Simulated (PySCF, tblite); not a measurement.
# C5H6BCl3: geometry, infrared bands and NMR shifts

Aim: predict the infrared bands and NMR shifts of C5H6BCl3 (`C=CC/C(Cl)=C/B(Cl)Cl`).

The runs use tblite 0.8.0 and PySCF 2.14.0, with density-fitted response routines of our own; the level of theory stands in each step. All values are computed, except where a source is named. Atoms are numbered from 0 throughout.

## 1. The molecule as given

15 atoms, charge 0, multiplicity 1; geometry from: force field or distance geometry start.

Bonds of the start (Å): C0–C1 1.31, C1–C2 1.48, C2–C3 1.49, C3–Cl4 1.77, C3–C5 1.34, C5–B6 1.58, B6–Cl7 1.85, B6–Cl8 1.86, C0–H9 1.10, C0–H10 1.10, C1–H11 1.10, C2–H12 1.10, C2–H13 1.13, C5–H14 1.08.

## 2. Relaxing the molecule with GFN2-xTB

The job: settings as JSON, then the geometry in Å.

```
{"job": {"kind": "relax", "xc": "GFN2-xTB", "basis": "xTB"}, "charge": 0, "multiplicity": 1}
C     -2.743100    -0.371200     0.330700
C     -1.747100     0.445400     0.575000
C     -0.698000     0.839700    -0.384300
C      0.650000     0.421600     0.104700
Cl     1.275900     1.004100     1.651000
C      1.393300    -0.431500    -0.615100
B      2.817200    -0.865800    -0.076100
Cl     3.515800    -2.394500    -0.857900
Cl     4.018800     0.537300     0.099700
H     -2.913000    -0.824600    -0.652500
H     -3.445900    -0.578500     1.153700
H     -1.661900     0.847900     1.596200
H     -0.691600     1.925600    -0.548600
H     -0.835100     0.272900    -1.352300
H      1.060300    -0.820300    -1.563100
```

Started as:

```console
OMP_NUM_THREADS=1 python probes_run.py task.json out
```

One launch serves the whole session: the jobs run in the order shown.

What it wrote:

```text
step      E/eV     max force
  0    -779.05262    2.983
  1    -779.35435    2.447
  2    -779.68167    1.565
  3    -779.75901    1.118
  4    -779.80800    0.522
  5    -779.84172    0.677
  6    -779.87280    0.585
  7    -779.88974    0.416
  8    -779.90026    0.294
  9    -779.90790    0.200
 10    -779.91364    0.196
 11    -779.91792    0.190
 12    -779.92071    0.146
 13    -779.92268    0.131
 14    -779.92474    0.142
 15    -779.92738    0.173
 16    -779.93036    0.181
 17    -779.93306    0.139
 18    -779.93521    0.124
 19    -779.93712    0.100
 20    -779.93895    0.112
 21    -779.94059    0.106
 22    -779.94195    0.114
 23    -779.94324    0.103
 24    -779.94478    0.123
 25    -779.94678    0.153
 26    -779.94911    0.143
 27    -779.95160    0.150
 28    -779.95439    0.177
 29    -779.95784    0.173
 30    -779.96197    0.187
 31    -779.96628    0.179
 32    -779.97011    0.142
 33    -779.97294    0.152
 34    -779.97509    0.119
 35    -779.97723    0.110
 36    -779.97964    0.149
 37    -779.98125    0.214
 38    -779.98396    0.182
 39    -779.98566    0.110
 40    -779.98796    0.079
 41    -779.98877    0.087
 42    -779.98994    0.066
 43    -779.99042    0.050
 44    -779.99087    0.051
 45    -779.99129    0.052
 46    -779.99173    0.050
 47    -779.99207    0.045
 48    -779.99236    0.047
 49    -779.99271    0.050
 50    -779.99319    0.054
 51    -779.99368    0.049
 52    -779.99406    0.043
 53    -779.99435    0.047
 54    -779.99469    0.044
 55    -779.99510    0.044
 56    -779.99543    0.032
 57    -779.99557    0.021
 58    -779.99562    0.018
 59    -779.99566    0.017
 60    -779.99571    0.015
 61    -779.99574    0.012
 62    -779.99577    0.012
 63    -779.99579    0.013
 64    -779.99581    0.014
 65    -779.99586    0.015
 66    -779.99590    0.018
 67    -779.99594    0.018
 68    -779.99599    0.019
 69    -779.99607    0.022
 70    -779.99620    0.031
 71    -779.99637    0.040
 72    -779.99655    0.040
 73    -779.99675    0.033
 74    -779.99696    0.039
 75    -779.99718    0.038
 76    -779.99743    0.047
 77    -779.99770    0.046
 78    -779.99795    0.030
 79    -779.99814    0.026
 80    -779.99827    0.022
 81    -779.99838    0.024
 82    -779.99847    0.020
 83    -779.99854    0.016
 84    -779.99857    0.013
 85    -779.99859    0.010
```

Along the way: (not every step is listed)

```csv
step,energy from step 0 (eV),largest force (eV/Å)
0,0.0000,2.9828
1,-0.3017,2.4469
2,-0.6291,1.5654
3,-0.7064,1.1182
4,-0.7554,0.5217
5,-0.7891,0.6771
6,-0.8202,0.5854
7,-0.8371,0.4158
8,-0.8476,0.2937
15,-0.8748,0.1730
22,-0.8893,0.1138
29,-0.9052,0.1730
36,-0.9270,0.1492
43,-0.9378,0.0495
50,-0.9406,0.0540
57,-0.9429,0.0206
64,-0.9432,0.0141
71,-0.9437,0.0396
78,-0.9453,0.0298
80,-0.9457,0.0222
81,-0.9458,0.0244
82,-0.9458,0.0199
83,-0.9459,0.0157
84,-0.9459,0.0132
85,-0.9460,0.0097
```

Distances of close pairs at the start and the end, largest changes first:

```csv
bond,before (Å),after (Å),change (Å)
B6–Cl8,1.856,1.720,-0.135
B6–Cl7,1.854,1.730,-0.123
C3–Cl4,1.767,1.715,-0.052
C5–B6,1.583,1.542,-0.041
C2–H13,1.130,1.090,-0.040
C1–C2,1.475,1.505,+0.030
C0–H10,1.102,1.076,-0.026
C1–H11,1.101,1.081,-0.020
```

The end geometry stands in the next job.

## 3. Vibrational analysis with GFN2-xTB

The job: settings as JSON, then the geometry in Å.

```
{"job": {"kind": "ir", "xc": "GFN2-xTB", "basis": "xTB"}, "charge": 0, "multiplicity": 1}
C     -2.623689    -0.473544     0.410429
C     -1.682816     0.428597     0.605924
C     -0.732530     0.899835    -0.461964
C      0.675181     0.587215    -0.055520
Cl     1.253708     1.565895     1.228579
C      1.416257    -0.390682    -0.602846
B      2.844588    -0.866550    -0.270581
Cl     3.478243    -2.200790    -1.171630
Cl     3.854028    -0.169656     0.935604
H     -2.780357    -0.936245    -0.550061
H     -3.286481    -0.779354     1.201461
H     -1.537995     0.878980     1.577561
H     -0.840430     1.981824    -0.574851
H     -0.962185     0.412830    -1.409569
H      0.920064    -0.930366    -1.401415
```

What it wrote:

```text
mode    cm-1     km/mol
  1      24.1      0.09
  2      33.0      0.08
  3      59.0      0.15
  4     102.4      0.77
  5     123.0      0.57
  6     197.6      0.13
  7     210.7      1.38
  8     227.5      1.94
  9     318.9      0.79
 10     374.8      1.37
 11     443.7     14.85
 12     467.4      4.49
 13     529.2      3.21
 14     582.3      1.59
 15     629.4     23.88
 16     683.3      1.86
 17     764.1    109.27
 18     843.8     13.69
 19     896.8     19.02
 20     917.6      2.92
 21     947.1      2.18
 22    1020.6      9.25
 23    1040.9    165.62
 24    1095.4     83.76
 25    1110.7     28.69
 26    1161.6     25.73
 27    1248.6     11.94
 28    1275.2     16.43
 29    1301.2      1.83
 30    1408.6      2.94
 31    1440.2      8.88
 32    1597.7    396.04
 33    1717.3     13.25
 34    2959.4      8.26
 35    3004.3     10.95
 36    3045.2     12.13
 37    3077.3     18.05
 38    3102.5     18.62
 39    3131.7     33.00
```

Which atoms move in the most intense modes:

```csv
cm⁻¹,km/mol,atoms
629,23.9,"C3 21 %, C1 15 %, C5 13 %, Cl4 12 %"
764,109.3,B6 74 %
1041,165.6,"B6 27 %, H12 13 %, C5 12 %, C3 12 %"
1095,83.8,"C3 36 %, C2 21 %, B6 16 %, C5 12 %"
1111,28.7,"H12 18 %, H14 16 %, B6 13 %, C2 12 %"
1162,25.7,"H12 26 %, H13 22 %, C1 20 %, C2 11 %"
1598,396.0,"C3 50 %, C5 46 %"
3132,33.0,"H10 65 %, H9 23 %"
```

## 4. Nuclear shieldings: PBE0/pcSseg-1

Settings changed since step 3:

```diff
@@ -1,2 +1,2 @@
-{"job": {"kind": "ir", "xc": "GFN2-xTB", "basis": "xTB"}, "charge": 0, "multiplicity": 1}
+{"job": {"kind": "nmr", "xc": "PBE0", "basis": "pcSseg-1"}, "charge": 0, "multiplicity": 1}
 C     -2.623689    -0.473544     0.410429
```

Level: GIAO PBE0/pcSseg-1 NMR shielding, non-relativistic, gas phase.

What it wrote:

```text
coarse grid: 15112 points
cycle   1  E = -1598.7236800994  dE =  1.270e+00  |g| = 4.699e-01  |ddm| = 3.703e+00
cycle   2  E = -1598.6864917364  dE =  3.719e-02  |g| = 6.324e-01  |ddm| = 9.313e-01
cycle   3  E = -1598.7778698531  dE = -9.138e-02  |g| = 1.327e-01  |ddm| = 6.021e-01
cycle   4  E = -1598.7821726367  dE = -4.303e-03  |g| = 4.399e-02  |ddm| = 1.585e-01
cycle   5  E = -1598.7826408799  dE = -4.682e-04  |g| = 1.250e-02  |ddm| = 4.657e-02
cycle   6  E = -1598.7826804332  dE = -3.955e-05  |g| = 3.120e-03  |ddm| = 1.601e-02
cycle   7  E = -1598.7826827650  dE = -2.332e-06  |g| = 1.195e-03  |ddm| = 4.725e-03
final grid: 134720 points
cycle   8  E = -1598.8322255935  dE = -4.380e-05  |g| = 7.993e-03  |ddm| = 2.944e-02
cycle   9  E = -1598.8322197962  dE =  5.797e-06  |g| = 8.823e-03  |ddm| = 1.732e-02
cycle  10  E = -1598.8322402399  dE = -2.044e-05  |g| = 1.801e-03  |ddm| = 1.125e-02
cycle  11  E = -1598.8322409054  dE = -6.655e-07  |g| = 5.405e-04  |ddm| = 2.279e-03
cycle  12  E = -1598.8322409718  dE = -6.646e-08  |g| = 1.500e-04  |ddm| = 5.199e-04
cycle  13  E = -1598.8322409776  dE = -5.775e-09  |g| = 3.605e-05  |ddm| = 1.862e-04
cycle  14  E = -1598.8322409780  dE = -3.502e-10  |g| = 7.882e-06  |ddm| = 4.271e-05
converged SCF energy = -1598.8322409780

GIAO shielding tensors (ppm)
atom      isotropic    diamagn.    paramagn.     s11        s22        s33       span
  0 C       62.799     253.053    -190.253    -48.411     78.448    158.360    206.771
  1 C       43.855     257.214    -213.360    -78.507     52.711    157.360    235.867
  2 C      130.838     246.663    -115.825    116.107    124.208    152.200     36.093
  3 C        9.587     257.445    -247.858    -98.732     20.227    107.265    205.997
  4 Cl     650.358    1148.102    -497.744    379.327    748.111    823.636    444.309
  5 C       55.923     255.304    -199.382    -47.807     74.948    140.627    188.433
  6 B       49.908     189.297    -139.388     25.636     36.004     88.085     62.450
  7 Cl     676.997    1145.659    -468.662    423.174    750.928    856.888    433.714
  8 Cl     687.972    1146.799    -458.826    425.021    704.677    934.220    509.198
  9 H       26.228      31.186      -4.958     22.656     25.683     30.344      7.688
 10 H       26.266      28.574      -2.308     23.375     25.137     30.286      6.911
 11 H       25.267      31.153      -5.886     21.733     23.687     30.382      8.649
 12 H       28.384      29.458      -1.073     25.340     27.847     31.966      6.626
 13 H       28.686      32.433      -3.746     25.545     28.485     32.029      6.485
 14 H       25.253      33.345      -8.092     21.976     22.324     31.460      9.484
```

It took 50 s on 1 thread of Arm Neoverse V1, shared host; peak memory 0.85 GiB.

Shifts follow as δ = σ(reference) − σ, with reference shieldings (ppm) from runs at the same level and on the same kind of geometry: 1H TMS 31.72, 13C TMS 186.9, 11B BF3·OEt2 100.1, 35Cl HCl 950. The references are single molecules in the gas phase. Atoms listed in one row are averaged.

| atoms | environment | σ (ppm) | δ (ppm) | δ scaled to CDCl3 |
| --- | --- | --- | --- | --- |
| C3 | fully substituted alkene carbon | 9.6 | 177.3 | 171.2 |
| C1 | alkene CH | 43.9 | 143.1 | 137.7 |
| C5 | alkene CH | 55.9 | 131.0 | 125.9 |
| C0 | terminal =CH2 carbon | 62.8 | 124.1 | 119.2 |
| C2 | allylic sp3 CH2 | 130.8 | 56.1 | 52.8 |
| H14 | hydrogen on an alkene CH | 25.25 | 6.46 | 6.20 |
| H11 | hydrogen on an alkene CH | 25.27 | 6.45 | 6.19 |
| H9 | hydrogen on a terminal =CH2 carbon | 26.23 | 5.49 | 5.28 |
| H10 | hydrogen on a terminal =CH2 carbon | 26.27 | 5.45 | 5.24 |
| H12, H13 | hydrogen on an allylic sp3 CH2 | 28.54 | 3.18 | 3.10 |
| Cl4 | chlorine bonded to C | 650 | 299 | – |
| Cl7, Cl8 | chlorine bonded to B | 682 | 267 | – |
| B6 | boron bonded to C, 2 Cl | 49.9 | 50.2 | – |

The scaled column applies a straight-line fit of computed shieldings to shifts measured in CDCl3, with any fitted terms for Cl, Br or S neighbours (root-mean-square error 0.16 ppm for H, 1.9 ppm for C).

The run also stored atomic charges by several schemes (e):

```
   atoms  Mulliken    IAO  Hirshfeld  ESP fit
      C0     -0.14  -0.31      -0.10    -0.52
      C1     -0.23  -0.13      -0.04     0.11
      C2     -0.07  -0.27      -0.07    -0.41
      C3     -0.24   0.07       0.06    -0.02
     Cl4     -0.04   0.00       0.02    -0.01
      C5     -0.21  -0.33      -0.16    -0.02
      B6      0.51   0.11       0.14     0.12
Cl7, Cl8     -0.18  -0.04      -0.07    -0.10
```

Mayer bond orders: C0–C1 2.00, C1–C2 1.00, C2–C3 1.02, C3–Cl4 1.12, C3–C5 1.75, C5–B6 1.05, B6–Cl7 1.11, B6–Cl8 1.17.

The fields below are evaluated on a grid from the run's orbitals.

Frontier orbitals at PBE0/pcSseg-1, with the share of their density that lies nearest to each atom:

```
orbital  energy (eV)                                    lies on
   HOMO        -7.83  C5 27 %; Cl4 17 %; C0, C3 about 13 % each
   LUMO        -2.22                  B6 32 %; C3 27 %; C5 10 %
```

ELF in a plane through or near 6 of the atoms.

Values, 10 rows by 14 columns:
```
0.00 0.00 0.00 0.00 0.00 0.00 0.00 0.00 0.00 0.00 0.00 0.00 0.00 0.00
0.00 0.00 0.00 0.00 0.00 0.13 0.22 0.20 0.00 0.00 0.00 0.00 0.00 0.00
0.00 0.00 0.14 0.32 0.02 0.87 0.57 0.86 0.01 0.02 0.00 0.00 0.00 0.00
0.00 0.22 0.77 0.89 0.35 0.83 0.31 0.57 0.35 0.95 0.08 0.00 0.00 0.00
0.00 0.33 0.79 0.77 0.45 0.10 0.58 0.27 0.60 0.50 0.37 0.08 0.00 0.00
0.00 0.01 0.06 0.32 0.44 0.68 0.78 0.09 0.56 0.85 0.63 0.17 0.00 0.00
0.00 0.59 0.88 0.36 0.42 0.39 0.42 0.01 0.12 0.93 0.81 0.06 0.00 0.00
0.00 0.35 0.84 0.75 0.72 0.01 0.07 0.00 0.05 0.95 0.85 0.00 0.00 0.00
0.00 0.02 0.17 0.45 0.27 0.00 0.00 0.00 0.00 0.00 0.00 0.00 0.00 0.00
0.00 0.00 0.00 0.00 0.00 0.00 0.00 0.00 0.00 0.00 0.00 0.00 0.00 0.00
```
The map spans 13.0 Å across and 9.6 Å up, centred on the molecule. Atoms in the plane (x, y in Å): C0 (2.6, -0.6), C1 (1.8, 0.4), Cl4 (-0.8, 2.2), B6 (-3.0, -0.3), Cl7 (-3.9, -1.8), H9 (2.5, -1.6).

On the surface of density 0.002 e/bohr³ the electrostatic potential runs from -0.58 V near Cl8 to 1.19 V near H13.

## 5. Summary of results

| quantity | value |
| --- | --- |
| strongest single infrared mode (GFN2-xTB) | 1598 cm⁻¹, 396 km/mol |
| zero-point energy (GFN2-xTB) | 61.6 kcal/mol |
| 13C shifts against TMS (PBE0/pcSseg-1) | 177.3, 143.1, 131.0, 124.1, 56.1 ppm |
| 1H shifts against TMS (PBE0/pcSseg-1, means over atoms taken as alike) | 6.46, 6.45, 5.49, 5.45, 3.18 ppm |
| 35Cl shifts against HCl (PBE0/pcSseg-1, means over atoms taken as alike) | 299, 267 ppm |
| 11B shifts against BF3·OEt2 (PBE0/pcSseg-1) | 50.2 ppm |
| surface potential, least and greatest | -0.58 V and 1.19 V |

**Reading.** The optimisation took 85 steps and gained 0.946 eV; among the close pairs (by a distance rule), B6–Cl8 changed most, from 1.856 to 1.720 Å. No mode is imaginary among the 39: a minimum at this level. The strongest single mode, at 1598 cm⁻¹, moves mainly C3 and C5. GFN2-xTB is a fitted tight-binding method: band positions and strengths are rough. Its intensities can rank the bands wrongly. At PBE0/pcSseg-1: By nearest atom (PBE0/pcSseg-1), the HOMO sits on C5 27 %; Cl4 17 % and the LUMO on B6 32 %; C3 27 %.
